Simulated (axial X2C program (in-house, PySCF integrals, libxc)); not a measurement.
# CuLi⁻: bond curves with and without spin–orbit coupling

Aim: find the lowest determinant of CuLi⁻, scan the bond at several levels and fit the constants, once spin-free and once with spin–orbit coupling.

Method: all-electron X2C, Cu dyall-av3z, Li dyall-av3z; program: an in-house X2C program for linear molecules on PySCF integrals.

All values are calculated.

**1. Set-up**

File task.json:

```json
{"zs": [29, 3], "q": -1, "bas": ["dyall-av3z", "dyall-av3z"], "levels": ["PBE0", "HF", "r2SCAN0", "PBEsol"], "cc": false, "r0": 2.45, "npts": 10, "nst": 2, "ntry": 6}
```

Keys: zs atomic numbers; q charge; bas basis sets; levels methods (HF also brings MP2); cc coupled cluster on or off; r0 starting distance in Å; npts points asked for on the curve; nst determinants followed; ntry starts of the search.

Run with:

```sh
> python so2c.py task.json out
```

Spin-free means the one-electron spin-free X2C Hamiltonian; two-component (2c) means X2C with spin–orbit coupling and atomic mean-field two-electron Coulomb and Gaunt terms. Basis: Cu dyall-av3z contracted to [10s10p7d3f2g], Li dyall-av3z contracted to [9s9p3d]; Gaussian nuclei, density fitting. Masses: Cu 62.930 u, Li 7.016 u.

Notation: σ, π±, δ± give the projection m of an orbital's angular momentum (0, ±1, ±2), α and β its spin, Λ and M_S the sums; ω is the projection of a spinor's total angular momentum and Ω the sum. Logs are in hartree.

The results follow Hamiltonian by Hamiltonian and level by level.

**2. Search for the lowest determinant**

Determinants are compared with PBE0 at 2.450 Å.

Spin-free determinants:

```csv
ΔE (eV),state,open shells
0.00,"M_S = 1/2, Λ = 0",beyond closed shells: σα
0.57,"M_S = 1/2, Λ = 1",beyond closed shells: π+α
2.15,"M_S = 3/2, Λ = 1","beyond closed shells: 2 × σα, π+α"
2.28,"M_S = 3/2, Λ = 0",beyond closed shells: 3 × σα
2.44,"M_S = 1/2, Λ = 1","beyond closed shells: 2 × σα, π+β"
3.67,"M_S = 3/2, Λ = 2","beyond closed shells: 2 × σα, δ+α, δ+β, δ-α"
```

Two-component determinants:

```csv
ΔE (eV),state,open shells
0.00,Ω = 1/2,excess of +ω over −ω: ω = 1/2
0.57,Ω = 3/2,excess of +ω over −ω: ω = 3/2
2.15,Ω = 5/2,"excess of +ω over −ω: 2 × ω = 1/2, ω = 3/2"
2.28,Ω = 3/2,excess of +ω over −ω: 3 × ω = 1/2
2.44,Ω = 1/2,"excess of +ω over −ω: 2 × ω = -1/2, ω = 3/2"
3.34,Ω = 5/2,excess of +ω over −ω: ω = 5/2
3.42,Ω = 9/2,"excess of +ω over −ω: ω = 1/2, ω = 3/2, ω = 5/2"
```

**3. PBE0, spin-free**

State followed: M_S = 1/2, Λ = 0 (beyond closed shells: σα). The scan is laid around 2.463 Å, a first estimate of the minimum, and this SCF restarts from the orbitals of the search.

The SCF at the reference distance of 2.463 Å:

```text
spin-free X2C-1e  PBE0
basis functions 165  fitting functions 853  grid points 5085
iter        total energy     max residual
   1      -1662.070351063     3.76e-01
   2      -1662.122996523     5.07e-03
   3      -1662.122451076     1.15e-02
   4      -1662.123195006     5.93e-04
   5      -1662.123200256     4.52e-04
   6      -1662.123202505     1.14e-04
   7      -1662.123202700     3.11e-05
   8      -1662.123202746     5.19e-06
   9      -1662.123202750     1.96e-06
  10      -1662.123202751     9.18e-07
converged
one-electron -2358.89212252  Coulomb 747.81247339  exact exchange -17.05770036  xc functional -52.67786193  nuclear repulsion 18.69200867
```

Along the bond, energies from the lowest point:

```tsv
R (Å)	E (eV)	μ (D)	HOMO (eV)	LUMO (eV)	iterations
2.143	0.1308	-12.72	0.55	1.21	15
2.241	0.0555	-12.01	0.54	1.24	14
2.315	0.0223	-11.54	0.54	1.26	14
2.389	0.0048	-11.11	0.52	1.27	14
2.463	0.0000	-10.72	0.51	1.28	10
2.549	0.0067	-10.30	0.49	1.29	14
2.635	0.0240	-9.92	0.46	1.30	14
2.746	0.0571	-9.47	0.43	1.31	13
2.882	0.1090	-8.99	0.38	1.32	14
3.079	0.1962	-8.39	0.30	1.33	14
```

Dipoles are positive if Li is the positive end and refer to the centre of mass.

Outer orbitals at the reference distance:

```
symmetry  occupied  ε (eV)              atomic character
      σα       yes   -2.42                      96% Cu d
      σβ       yes   -2.41                      96% Cu d
     π+α       yes   -2.33                      99% Cu d
     π-α       yes   -2.33                      99% Cu d
     π+β       yes   -2.32                      99% Cu d
     π-β       yes   -2.32                      99% Cu d
     δ-α       yes   -2.26                     100% Cu d
     δ+α       yes   -2.26                     100% Cu d
     δ-β       yes   -2.25                     100% Cu d
     δ+β       yes   -2.25                     100% Cu d
      σα       yes   -1.27  56% Cu s, 27% Li s, 10% Li p
      σβ       yes   -1.18  54% Cu s, 24% Li s, 16% Li p
      σα       yes    0.51  48% Li p, 30% Li s, 16% Cu p
      σα        no    1.28    92% Li p, 5% Li s, 2% Cu p
     π+α        no    1.29                     100% Li p
     π-α        no    1.29                     100% Li p
      σα        no    1.46   72% Li s, 22% Cu p, 4% Li p
```

PBE0 fields in the half plane through the axis: z from -2.4 to 4.8 Å across, distance from the axis 0.15 to 2.25 Å upwards; Cu lies at z = 0 and Li at z = 2.463 Å; the ELF is damped to zero where the density is low.

log10 density (e/bohr³). Ten even steps from '0' (-3.85 ) to '9' (1.37 ):
```
0000111111111111111111111
0011122222222211111111111
0111222333322222222221111
0112233333333222222222211
1122334444433332222222221
1122344555544333332222222
1223345777544334553222222
1223456898654446874322222
```

ELF. Ten even steps from ' ' (0.01 ) to '@' (1.00 ):
```
      ..::::------------::......::==**##%%%%%%%%##
    ..::----------========--::::--++##%%@@@@@@@@%%
  ..::--------------==++++++==----++%%@@@@@@@@@@@@
..::------::::::::::--==++**++::..--##@@@@@@@@@@@@
..::----::::........::--++**==      ..##@@@@@@@@@@
::----::......::::::..::==++          ::@@@@@@@@@@
::--::::....::++##++::::==--  ::@@@@    ##@@@@@@@@
::--::......==##==##==::--::  @@@@@@**  **@@@@@@@@
```

Re = 2.459 Å, ωe = 282.3 cm⁻¹, ωexe = 2.64 cm⁻¹, Be = 0.4416 cm⁻¹, De = 1.19 eV, μ = -10.74 D.

**4. HF, spin-free**

The SCF at the reference distance of 2.463 Å:

```text
spin-free X2C-1e  HF
basis functions 165  fitting functions 853  grid points 5085
iter        total energy     max residual
   1      -1660.618441901     1.18e-01
   2      -1660.644118738     3.04e-02
   3      -1660.641066860     4.34e-02
   4      -1660.651318274     1.78e-03
   5      -1660.651646934     1.50e-03
   6      -1660.651824619     1.01e-03
   7      -1660.651929029     9.98e-04
   8      -1660.652059382     9.92e-04
   9      -1660.652452489     7.69e-04
  10      -1660.652718649     1.73e-04
  11      -1660.652686798     3.45e-04
  12      -1660.652724510     1.19e-04
  13      -1660.652725166     7.82e-05
  14      -1660.652726898     4.33e-05
  15      -1660.652727610     8.94e-06
  16      -1660.652727632     3.38e-06
  17      -1660.652727636     1.71e-06
  18      -1660.652727636     3.94e-07
converged
one-electron -2360.15191099  Coulomb 749.24558921  exact exchange -68.43841452  xc functional 0.00000000  nuclear repulsion 18.69200867
```

No constants are quoted: too few points lie around the minimum for a second fit to confirm the first.

**5. r2SCAN0, spin-free**

The SCF at the reference distance of 2.463 Å:

```text
spin-free X2C-1e  r2SCAN0
basis functions 165  fitting functions 853  grid points 5085
iter        total energy     max residual
   1      -1662.288163384     3.50e-02
   2      -1662.288655265     1.34e-02
   3      -1662.282736229     3.57e-02
   4      -1662.289773608     2.28e-03
   5      -1662.289830083     3.96e-04
   6      -1662.289851721     3.07e-04
   7      -1662.289868761     2.27e-04
   8      -1662.289877987     6.24e-05
   9      -1662.289878645     2.54e-05
  10      -1662.289878679     6.64e-06
  11      -1662.289878683     1.88e-06
  12      -1662.289878683     4.21e-07
converged
one-electron -2359.34599778  Coulomb 748.30561479  exact exchange -17.06947607  xc functional -52.87202829  nuclear repulsion 18.69200867
```

Re = 2.469 Å, ωe = 277.5 cm⁻¹, ωexe = 2.73 cm⁻¹, Be = 0.4382 cm⁻¹, De = 1.21 eV, μ = -9.83 D.

**6. PBEsol, spin-free**

Output at 2.463 Å:

```text
spin-free X2C-1e  PBEsol
basis functions 165  fitting functions 853  grid points 5085
iter        total energy     max residual
   1      -1660.710061964     5.37e-02
   2      -1660.678794464     7.62e-02
   3      -1660.678075601     8.13e-02
   4      -1660.714874026     1.27e-02
   5      -1660.715927760     3.79e-03
   6      -1660.716286362     2.44e-03
   7      -1660.716376191     2.08e-04
   8      -1660.716380194     8.15e-05
   9      -1660.716382093     7.51e-05
  10      -1660.716383094     3.80e-05
  11      -1660.716383168     3.32e-05
  12      -1660.716383266     2.67e-06
  13      -1660.716383267     3.55e-06
converged
one-electron -2357.52765954  Coulomb 746.34964330  exact exchange 0.00000000  xc functional -68.23037570  nuclear repulsion 18.69200867
```

Re = 2.378 Å, ωe = 312 cm⁻¹, ωexe = 3.57 cm⁻¹, Be = 0.4724 cm⁻¹, De = 1.33 eV, μ = -13.78 D.

**7. MP2, spin-free**

Correlated methods: 13 electrons correlated (frozen shells, counted by type: Cu 3 s, 2 p; Li 1 s), 271 virtual spinors in MP2.

MP2: No constants are quoted: the reference is strongly spin-contaminated.

**8. A higher determinant, spin-free**

State: M_S = 1/2, Λ = 1 (beyond closed shells: π+α).

Output at the reference distance:

```text
spin-free X2C-1e  PBE0
basis functions 165  fitting functions 853  grid points 5085
iter        total energy     max residual
   1      -1662.064397585     2.94e-01
   2      -1662.101967125     3.03e-03
   3      -1662.101464757     1.03e-02
   4      -1662.102051757     5.90e-04
   5      -1662.102053933     3.59e-04
   6      -1662.102054883     1.33e-05
   7      -1662.102054886     9.86e-06
   8      -1662.102054888     1.89e-06
converged
one-electron -2356.67562167  Coulomb 745.55585454  exact exchange -17.04362891  xc functional -52.63066751  nuclear repulsion 18.69200867
```

```tsv
R (Å)	E above the lowest PBE0 point (eV)
2.143	0.568
2.241	0.534
2.315	0.532
2.389	0.547
2.463	0.575
2.549	0.622
2.635	0.679
2.746	0.764
2.882	0.878
```

Re = 2.284 Å, ωe = 379 cm⁻¹, Be = 0.5119 cm⁻¹, μ = -13.97 D. Te = 0.53 eV.

**9. The spin-free curves together**

Energy (eV) of the followed determinant, spin-free, from each level's lowest point:

```tsv
R (Å)	PBE0	HF	MP2 (spin-contaminated)	r2SCAN0	PBEsol
2.143	0.131	0.360	0.062	0.135	0.081
2.241	0.055	0.235	0.013	0.059	0.024
2.315	0.022	0.164	0.000	0.025	0.005
2.389	0.005	0.110	0.003	0.006	0.000
2.463	0.000	0.069	0.018	0.000	0.007
2.549	0.007	0.035	0.046	0.005	0.027
2.635	0.024	0.013	0.083	0.021	0.056
2.746	0.057	0.000	0.139	0.052	0.103
2.882	0.109	0.001	0.214	0.102	0.169
3.079	0.196	0.024	0.329	0.186	0.273
```

**10. PBE0, 2c**

State followed: Ω = 1/2 (excess of +ω over −ω: ω = 1/2). The scan is laid around 2.463 Å, a first estimate of the minimum, and this SCF restarts from the orbitals of the search.

The SCF at the reference distance of 2.463 Å:

```text
two-component X2C + atomic mean field  PBE0
basis functions 165  fitting functions 853  grid points 5085
iter        total energy     max residual
   1      -1661.586024245     3.76e-01
   2      -1661.640462735     5.13e-03
   3      -1661.639864823     1.19e-02
   4      -1661.640656286     5.96e-04
   5      -1661.640661011     4.40e-04
   6      -1661.640663161     1.23e-04
   7      -1661.640663353     2.78e-05
   8      -1661.640663390     4.95e-06
   9      -1661.640663394     1.81e-06
  10      -1661.640663394     8.42e-07
converged
one-electron -2357.68273884  Coulomb 747.57377746  exact exchange -17.05268439  xc functional -52.66221981  nuclear repulsion 18.69200867  atomic mean-field constant -0.50880647
```

Along the bond, energies from the lowest point:

```tsv
R (Å)	E (eV)	μ (D)	HOMO (eV)	LUMO (eV)	iterations
2.143	0.1306	-12.73	0.55	1.21	15
2.241	0.0554	-12.01	0.54	1.25	15
2.315	0.0223	-11.54	0.54	1.26	15
2.389	0.0048	-11.11	0.52	1.27	14
2.463	0.0000	-10.72	0.51	1.28	10
2.549	0.0067	-10.30	0.49	1.29	14
2.635	0.0239	-9.92	0.46	1.30	13
2.746	0.0570	-9.47	0.43	1.31	13
2.882	0.1089	-8.99	0.38	1.32	15
3.079	0.1960	-8.39	0.30	1.33	15
```

Dipoles are positive if Li is the positive end and refer to the centre of mass.

Outer spinors at the reference distance:

```tsv
ω	occupied	ε (eV)	atomic character	λ mixture
1/2	yes	-2.54	98% Cu d	60% σ, 40% π
-1/2	yes	-2.53	98% Cu d	56% σ, 44% π
-3/2	yes	-2.44	100% Cu d	70% δ, 30% π
3/2	yes	-2.44	100% Cu d	68% δ, 32% π
1/2	yes	-2.28	97% Cu d	60% π, 40% σ
-1/2	yes	-2.28	97% Cu d	56% π, 44% σ
3/2	yes	-2.21	99% Cu d	68% π, 32% δ
-3/2	yes	-2.21	99% Cu d	70% π, 30% δ
5/2	yes	-2.16	100% Cu d	100% δ
-5/2	yes	-2.15	100% Cu d	100% δ
1/2	yes	-1.27	56% Cu s, 27% Li s, 10% Li p	100% σ
-1/2	yes	-1.18	54% Cu s, 24% Li s, 16% Li p	100% σ
1/2	yes	0.51	48% Li p, 30% Li s, 16% Cu p	100% σ
1/2	no	1.28	92% Li p, 5% Li s, 2% Cu p	100% σ
3/2	no	1.29	100% Li p	100% π
-1/2	no	1.29	100% Li p	100% π
1/2	no	1.47	72% Li s, 22% Cu p, 5% Li p	100% σ
```

PBE0 fields in the half plane through the axis: z from -2.4 to 4.8 Å across, distance from the axis 0.15 to 2.25 Å upwards; Cu lies at z = 0 and Li at z = 2.463 Å; the ELF is damped to zero where the density is low.

log10 density (e/bohr³). Ten even steps from ' ' (-3.85 ) to '@' (1.37 ):
```
        ..........................................
    ......::::::::::::::::::......................
  ......::::::--------::::::::::::::::::::........
  ....::::----------------::::::::::::::::::::....
....::::----==========--------::::::::::::::::::..
....::::--====++++++++====----------::::::::::::::
....::----==++######++====----==++++--::::::::::::
..::::--==++**%%@@%%**++======**%%##==--::::::::::
```

ELF. Ten even steps from ' ' (0.01 ) to '@' (1.00 ):
```
      ..::::------------::......::==**##%%%%%%%%##
    ..::----------========--::::--++##%%@@@@@@@@%%
  ..::--------------==++++++==----++%%@@@@@@@@@@@@
..::------::::::::::--==++**++::..--##@@@@@@@@@@@@
..::----::::........::--++**==      ..##@@@@@@@@@@
::----::......::::::..::==++          ::@@@@@@@@@@
::--::::....::++##++::::==--  ::@@@@    ##@@@@@@@@
::--::......==##==##==::--::  @@@@@@**  **@@@@@@@@
```

Re = 2.459 Å, ωe = 282.1 cm⁻¹, ωexe = 2.63 cm⁻¹, Be = 0.4416 cm⁻¹, De = 1.19 eV, μ = -10.74 D.

**11. HF, 2c**

The SCF at the reference distance of 2.463 Å:

```text
two-component X2C + atomic mean field  HF
basis functions 165  fitting functions 853  grid points 5085
iter        total energy     max residual
   1      -1660.136496758     1.18e-01
   2      -1660.162170484     3.05e-02
   3      -1660.159137437     4.34e-02
   4      -1660.169356795     1.78e-03
   5      -1660.169685196     1.51e-03
   6      -1660.169862647     1.01e-03
   7      -1660.169966983     9.97e-04
   8      -1660.170097311     9.91e-04
   9      -1660.170488625     7.68e-04
  10      -1660.170754552     1.73e-04
  11      -1660.170722826     3.44e-04
  12      -1660.170760433     1.17e-04
  13      -1660.170761073     7.76e-05
  14      -1660.170762792     4.33e-05
  15      -1660.170763514     8.96e-06
  16      -1660.170763539     6.01e-06
  17      -1660.170763544     5.15e-06
  18      -1660.170763546     4.55e-06
  19      -1660.170763548     3.65e-06
  20      -1660.170763551     2.18e-06
  21      -1660.170763551     9.85e-07
converged
one-electron -2358.94095505  Coulomb 749.00526172  exact exchange -68.41827241  xc functional 0.00000000  nuclear repulsion 18.69200867  atomic mean-field constant -0.50880647
```

No constants are quoted: too few points lie around the minimum for a second fit to confirm the first.

**12. r2SCAN0, 2c**

The SCF at the reference distance of 2.463 Å:

```text
two-component X2C + atomic mean field  r2SCAN0
basis functions 165  fitting functions 853  grid points 5085
iter        total energy     max residual
   1      -1661.805404603     3.50e-02
   2      -1661.805898005     1.34e-02
   3      -1661.799986639     3.57e-02
   4      -1661.807014974     2.28e-03
   5      -1661.807071388     3.95e-04
   6      -1661.807093191     3.06e-04
   7      -1661.807110471     2.25e-04
   8      -1661.807119571     6.20e-05
   9      -1661.807120225     2.58e-05
  10      -1661.807120262     6.72e-06
  11      -1661.807120266     1.82e-06
  12      -1661.807120266     4.57e-07
converged
one-electron -2358.13573058  Coulomb 748.06601900  exact exchange -17.06445363  xc functional -52.85615725  nuclear repulsion 18.69200867  atomic mean-field constant -0.50880647
```

Re = 2.469 Å, ωe = 277.3 cm⁻¹, ωexe = 2.73 cm⁻¹, Be = 0.4382 cm⁻¹, De = 1.21 eV, μ = -9.83 D.

**13. PBEsol, 2c**

Output at 2.463 Å:

```text
two-component X2C + atomic mean field  PBEsol
basis functions 165  fitting functions 853  grid points 5085
iter        total energy     max residual
   1      -1660.227611551     5.39e-02
   2      -1660.196294421     7.62e-02
   3      -1660.195577090     8.15e-02
   4      -1660.232415758     1.27e-02
   5      -1660.233482877     3.79e-03
   6      -1660.233834091     2.45e-03
   7      -1660.233923811     2.09e-04
   8      -1660.233927801     8.32e-05
   9      -1660.233929687     6.78e-05
  10      -1660.233930767     3.83e-05
  11      -1660.233930844     3.38e-05
  12      -1660.233930943     2.35e-06
  13      -1660.233930944     3.57e-06
converged
one-electron -2356.31925655  Coulomb 746.11192295  exact exchange 0.00000000  xc functional -68.20979954  nuclear repulsion 18.69200867  atomic mean-field constant -0.50880647
```

Re = 2.378 Å, ωe = 312 cm⁻¹, ωexe = 3.57 cm⁻¹, Be = 0.4723 cm⁻¹, De = 1.33 eV, μ = -13.80 D.

**14. Correlated methods, 2c**

Correlated methods: 13 electrons correlated (frozen shells, counted by type: Cu 3 s, 2 p; Li 1 s), 271 virtual spinors in MP2.

MP2: No constants are quoted: the reference is strongly spin-contaminated.

**15. A higher determinant, 2c**

State: Ω = 3/2 (excess of +ω over −ω: ω = 3/2).

Output at the reference distance:

```text
two-component X2C + atomic mean field  PBE0
basis functions 165  fitting functions 853  grid points 5085
iter        total energy     max residual
   1      -1661.581227476     2.94e-01
   2      -1661.619423485     3.18e-03
   3      -1661.618870770     1.07e-02
   4      -1661.619512138     5.97e-04
   5      -1661.619514363     3.54e-04
   6      -1661.619515288     9.03e-06
   7      -1661.619515290     8.72e-06
converged
one-electron -2355.46177019  Coulomb 745.31264764  exact exchange -17.03860811  xc functional -52.61498681  nuclear repulsion 18.69200867  atomic mean-field constant -0.50880647
```

```tsv
R (Å)	E above the lowest PBE0 point (eV)
2.143	0.568
2.241	0.534
2.315	0.532
2.389	0.547
2.463	0.575
2.549	0.622
2.635	0.679
2.746	0.763
2.882	0.878
```

Re = 2.284 Å, ωe = 378 cm⁻¹, Be = 0.512 cm⁻¹, μ = -13.99 D. Te = 0.53 eV.

**16. The 2c curves together**

Energy (eV) of the followed determinant, 2c, from each level's lowest point:

```tsv
R (Å)	PBE0	HF	MP2 (spin-contaminated)	r2SCAN0	PBEsol
2.143	0.131	0.360	0.062	0.134	0.081
2.241	0.055	0.235	0.013	0.059	0.024
2.315	0.022	0.164	0.000	0.025	0.005
2.389	0.005	0.110	0.003	0.006	0.000
2.463	0.000	0.069	0.018	0.000	0.007
2.549	0.007	0.035	0.046	0.005	0.027
2.635	0.024	0.013	0.083	0.021	0.056
2.746	0.057	0.000	0.139	0.052	0.103
2.882	0.109	0.000	0.214	0.102	0.169
3.079	0.196	0.024	0.328	0.186	0.272
```

Time for the job: 2.2 min (1 thread, shared host).

**17. What came out**

Lowest determinant that the search found at its distance (another Ω component may lie lower), spin-free: M_S = 1/2, Λ = 0 (beyond closed shells: σα).

Lowest determinant that the search found at its distance (another Ω component may lie lower), 2c: Ω = 1/2 (excess of +ω over −ω: ω = 1/2).

| Hamiltonian | level | Re (Å) | ωe (cm⁻¹) | De (eV) |
| --- | --- | --- | --- | --- |
| spin-free | PBE0 | 2.459 | 282.3 | 1.19 |
| spin-free | r2SCAN0 | 2.469 | 277.5 | 1.21 |
| spin-free | PBEsol | 2.378 | 312 | 1.33 |
| 2c | PBE0 | 2.459 | 282.1 | 1.19 |
| 2c | r2SCAN0 | 2.469 | 277.3 | 1.21 |
| 2c | PBEsol | 2.378 | 312 | 1.33 |

No constants: spin-free HF (too few points lie around the minimum for a second fit to confirm the first); spin-free MP2 (the reference is strongly spin-contaminated); 2c HF (too few points lie around the minimum for a second fit to confirm the first); 2c MP2 (the reference is strongly spin-contaminated).

Time per point (s) on 1 thread, shared host (2c runs); the times are rough: PBE0 0.89, r2SCAN0 1.6, PBEsol 0.64.

At PBE0, going from spin-free to two-component changes Re by 0 mÅ, ωe by -0.1 %; the spin-free picture holds up (part of it comes from the scalar share of the two-electron terms). De moves by 0.00 eV; both De rest on single-determinant atoms, which can miss part of an open shell's spin–orbit lowering. The highest occupied level is positive at every mean-field level quoted, so the basis holds the extra electron and these numbers are no safe properties of the anion.

De refers to Cu- + Li, the ground-state fragments, which need not be this curve's own limit. Each curve is one determinant whose occupation by symmetry is held fixed; it was picked as the lowest of a PBE0 search that is not exhaustive. De is counted from the lowest determinant-based energies of the atoms at the same level, without counterpoise correction. Density functionals use the spin component along the axis (collinear). The meta-GGAs lack a current-density term, which matters for open shells with orbital currents, atoms included. At some level an empty orbital lies below a filled one.

Timing: 13 timed runs behind this (inputs of 2 atoms) took 4.1 to 24 s of wall time each (median 7.1 s), on one thread (processor not recorded).
